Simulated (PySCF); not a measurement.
**AlH2BrO2 (SMILES [OH][Al]([OH])[Br]) at 6 levels**

Aim: a comparison of 6 runs (HF/STO-3G, B2PLYP/def2-SVP, CAM-B3LYP/def2-SVP, M06-2X/def2-SVP, wB97M-V/def2-SVP, wB97X/def2-SVP) of AlH2BrO2. 

Program for the calculation: PySCF 2.14.0.

10 further runs of the same task are left out: 2 for a known fault of the program, 3 that didn't finish, 5 set aside as unsound or not needed.

**1. Starting point**

AlH2BrO2: 6 atoms, total charge 0, spin state singlet. As SMILES, `[OH][Al]([OH])[Br]`. The O3–H6 distance was set to 1.433 Å, away from the relaxed value. At this shape a bond of the SMILES string is far longer than usual.

Bond lengths: O1–Al2 1.680 Å, Al2–O3 1.680 Å, Al2–Br4 2.252 Å, O1–H5 0.956 Å. Angles: O1–Al2–O3 118.2°, O1–Al2–Br4 120.9°, O3–Al2–Br4 120.9°, Al2–O1–H5 122.6°. A long bond or contact: O3–H6 1.433 Å.

**2. The energy at HF/STO-3G (run 1)**

Contents of run.py:

```python
from pyscf import gto

mol = gto.M(
    atom=[
    ('O', (-0.122452, 1.826920, -1.073562)),
    ('Al', (-0.071952, 0.352320, -0.270262)),
    ('O', (1.067848, 0.151020, 0.947338)),
    ('Br', (-1.493052, -1.308580, -0.810662)),
    ('H', (-0.744352, 2.009820, -1.775562)),
    ('H', (1.194600, -1.066400, 1.693300)),
],
    verbose=3,
    basis='sto-3g',
    spin=0,
    max_memory=1860,
)

myscf = mol.RHF()
myscf.conv_tol = 1e-10
myscf.kernel()
if not myscf.converged:
    myscf = myscf.newton().run(myscf.mo_coeff, myscf.mo_occ)

energy = myscf.e_tot
print('E = %.10f Eh' % energy)
```

Started as:

```console
$ OMP_NUM_THREADS=1 python run.py
```

What it wrote:

```text
converged SCF energy = -2932.55518387916
E = -2932.5551838792 Eh
```

Run time: 0.72 s. Hardware: 1 thread of Arm Neoverse V2, shared host; peak memory 0.12 GiB.

**3. The energy at B2PLYP/def2-SVP (run 2)**

Contents of calc.py:

```python
from pyscf import gto, dft, mp

mol = gto.Mole()
mol.atom = '''
O     -0.231401     3.452378    -2.028738
Al    -0.135970     0.665788    -0.510721
O      2.017940     0.285386     1.790209
Br    -2.821459    -2.472858    -1.531929
H     -1.406621     3.798009    -3.355326
H      2.257467    -2.015204     3.199873
'''
mol.max_memory = 1860
mol.unit = 'bohr'
mol.verbose = 3
mol.basis = 'def2-svp'
mol.build()

mf = dft.RKS(mol)
mf.xc = '0.53*HF + 0.47*B88, 0.73*LYP'
mf.conv_tol = 1e-10
mf.grids.level = 5
mf.kernel()
if not mf.converged:
    mf = mf.newton().run(mf.mo_coeff, mf.mo_occ)

pt = mp.MP2(mf, frozen=16).run()
energy = mf.e_tot + 0.27 * pt.e_corr
print('PT2 part  %.8f' % (0.27 * pt.e_corr))
print('Final energy', energy)
```

Started as:

```console
$ OMP_NUM_THREADS=1 python calc.py
```

What it wrote:

```text
converged SCF energy = -2966.95215492866
E(RMP2) = -2967.77799584112  E_corr = -0.825840912461715
E(SCS-RMP2) = -2967.74112285897  E_corr = -0.788967930311193
PT2 part  -0.22297705
Final energy -2967.175131975021
```

Wall time 17 s (1 thread of Arm Neoverse V2, shared host); peak memory 0.46 GiB.

Runs 3 to 5 aren't shown in full; the table further down has their settings and results.

**4. The energy at wB97X/def2-SVP (run 6)**

Contents of run.py:

```python
from pyscf import gto, dft

mol = gto.Mole()
mol.atom = '''
O       -0.122452       1.826920      -1.073562
Al      -0.071952       0.352320      -0.270262
O        1.067848       0.151020       0.947338
Br      -1.493052      -1.308580      -0.810662
H       -0.744352       2.009820      -1.775562
H        1.194600      -1.066400       1.693300
'''
mol.basis = 'def2-svp'
mol.max_memory = 1860
mol.charge = 0
mol.verbose = 4
mol.build()

myscf = dft.RKS(mol, xc='wb97x')
myscf.conv_tol = 1e-10
myscf.grids.level = 5
myscf.kernel()
if not myscf.converged:
    myscf = myscf.newton().run(myscf.mo_coeff, myscf.mo_occ)

etot = myscf.e_tot
print('E(%s) = %.9f' % ('WB97X', etot))
```

Started as:

```console
$ OMP_NUM_THREADS=1 python run.py
```

What it wrote:

```text
PySCF version 2.14.0

[... 79 lines left out ...]
converged SCF energy = -2967.79916763125
E(WB97X) = -2967.799167631
```

Wall time 24 s (1 thread of Arm Neoverse V2, shared host); peak memory 0.46 GiB.

**5. Overview of the runs**

```csv
run,level,frozen core orbitals,integration grid,energy (Eh),dipole moment (D),HOMO energy (eV),LUMO energy (eV),wall time
1,HF/STO-3G,–,–,-2932.555184,0.79,-8.04,7.57,0.72 s
2,B2PLYP/def2-SVP,16,5,-2967.175132,1.20,-9.52,-0.70,17 s
3,CAM-B3LYP/def2-SVP,–,5,-2967.898184,1.10,-9.66,-0.95,23 s
4,M06-2X/def2-SVP,–,5,-2967.789289,1.12,-9.66,-1.04,32 s
5,wB97M-V/def2-SVP,–,5,-2967.618830,1.06,-10.60,0.00,78 s
6,wB97X/def2-SVP,–,5,-2967.799168,1.10,-10.75,0.20,24 s
```

**6. What came out**

```
            quantity           value
 run 6: total energy  -2967.79917 Eh
run 6: dipole moment          1.10 D
  run 6: HOMO energy       -10.75 eV
  run 6: LUMO energy         0.20 eV
run 6: HOMO–LUMO gap        10.95 eV
```

In words: The dipole moment (its size) runs from 0.79 D (HF/STO-3G) to 1.20 D (B2PLYP/def2-SVP). The two ends differ in method and basis. The two dipoles point in opposite directions. A double hybrid's value is that of its SCF part. The HOMO–LUMO gap runs from 8.62 eV (M06-2X/def2-SVP) to 15.62 eV (HF/STO-3G). Totals of different functionals can't be ranked against each other. In run 1 the basis is minimal, so the values are rough. All runs together took 2.9 min, the longest 78 s.
